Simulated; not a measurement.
C2H2BF, SMILES FB1C=C1, harmonic frequencies at the relaxed geometry

Computed with the DFT code, driven from Python.

Run as a notebook:

**Cell 1**
```python
import dft as az
from ase import Atoms
from ase.thermochemistry import IdealGasThermo
import numpy as np
```

**Cell 2**
```python
GEOMETRY = """
F    -1.09160   -1.95220    0.49270
B    -0.42180   -0.69810    0.17120
C     0.80820    0.10360    0.07980
C    -0.28790    0.72600   -0.31550
H     1.91530    0.15490    0.22550
H    -0.88010    1.60180   -0.69990
"""

c2h2bf = az.Crystal.molecule()
for line in GEOMETRY.strip().splitlines():
    symbol, *xyz = line.split()
    c2h2bf = c2h2bf.atom(symbol, [float(v) for v in xyz])
```

**Cell 3**
```python
calculation = c2h2bf.calculation().basis(gaussian="def2-SVP").functional("pbe0")
symbols = [site.symbol for site in c2h2bf.cartesian_sites]
start = np.array([site.position_ang for site in c2h2bf.cartesian_sites], dtype=float)
rep = calculation.relax(force_tolerance=0.003).run(threads=1, backend="cpu").report
end = np.array(rep["positions_ang"])
```

**Cell 4**
```python
print("bond        before    after (A)")
for i, j in [(0, 1), (1, 2), (1, 3), (2, 3), (2, 4), (3, 5)]:
    d0, d1 = (np.linalg.norm(xyz[i] - xyz[j]) for xyz in (start, end))
    print(f"{symbols[i]}{i}-{symbols[j]}{j}".ljust(10), f"{d0:8.4f} {d1:8.4f}")
```
Output:
```text
bond        before    after (A)
F0-B1        1.4577   1.3177
B1-C2        1.4710   1.4720
B1-C3        1.5109   1.4720
C2-C3        1.3210   1.3649
C2-H4        1.1178   1.0930
C3-H5        1.1249   1.0930
```

**Cell 5**
```python
# same settings at the minimum
minimum = az.Crystal.molecule()
for symbol, xyz in zip(symbols, end):
    minimum = minimum.atom(symbol, xyz.tolist())
vibrating = (
    minimum.calculation()
    .basis(gaussian="def2-SVP")
    .functional("pbe0")
    .phonons(temperatures=(298.15, 498.15, 100))
)
vib = vibrating.run(threads=1, backend="cpu").report["vibrations"]
sums = vib["harmonic_sums"]
modes = [m["omega_inv_cm"] for m in sums["modes_at_gamma"] if m["rigid_motion"] == "no"]
print("frequencies (1/cm):", " ".join(f"{w:.0f}" for w in modes))
print("imaginary modes:", sum(w < 0 for w in modes), " zero-point energy:", round(sums["zero_point_energy_ev"], 4), "eV")
# rigid rotor and ideal gas, symmetry number taken as one
gas = IdealGasThermo(vib_energies=[w / 8065.544 for w in modes if w > 0], geometry="linear" if len(modes) == 3 * len(symbols) - 5 else "nonlinear",
                     atoms=Atoms(symbols, positions=end), symmetrynumber=1, spin=0.0)
print(f"H(298 K) - E = {gas.get_enthalpy(298.15, verbose=False):.4f} eV")
print(f"S(298 K, 1 bar) = {96485.33 * gas.get_entropy(298.15, 1e5, verbose=False):.1f} J/(mol K) with symmetry number 1")
```
Output:
```text
frequencies (1/cm): 412 430 779 791 926 938 1039 1241 1461 1716 3221 3243
imaginary modes: 0  zero-point energy: 1.004 eV
H(298 K) - E = 1.1311 eV
S(298 K, 1 bar) = 267.1 J/(mol K) with symmetry number 1
```

The frequencies are harmonic and unscaled, in a modest basis. The entropy takes a symmetry number of 1; a symmetric molecule's is lower by R ln(sigma). Hardware and time: 54 s on 1 thread of Arm Neoverse V1 (shared host), peak memory 0.25 GiB.

(Lines on the test bed's own set-up are left out of the output.)
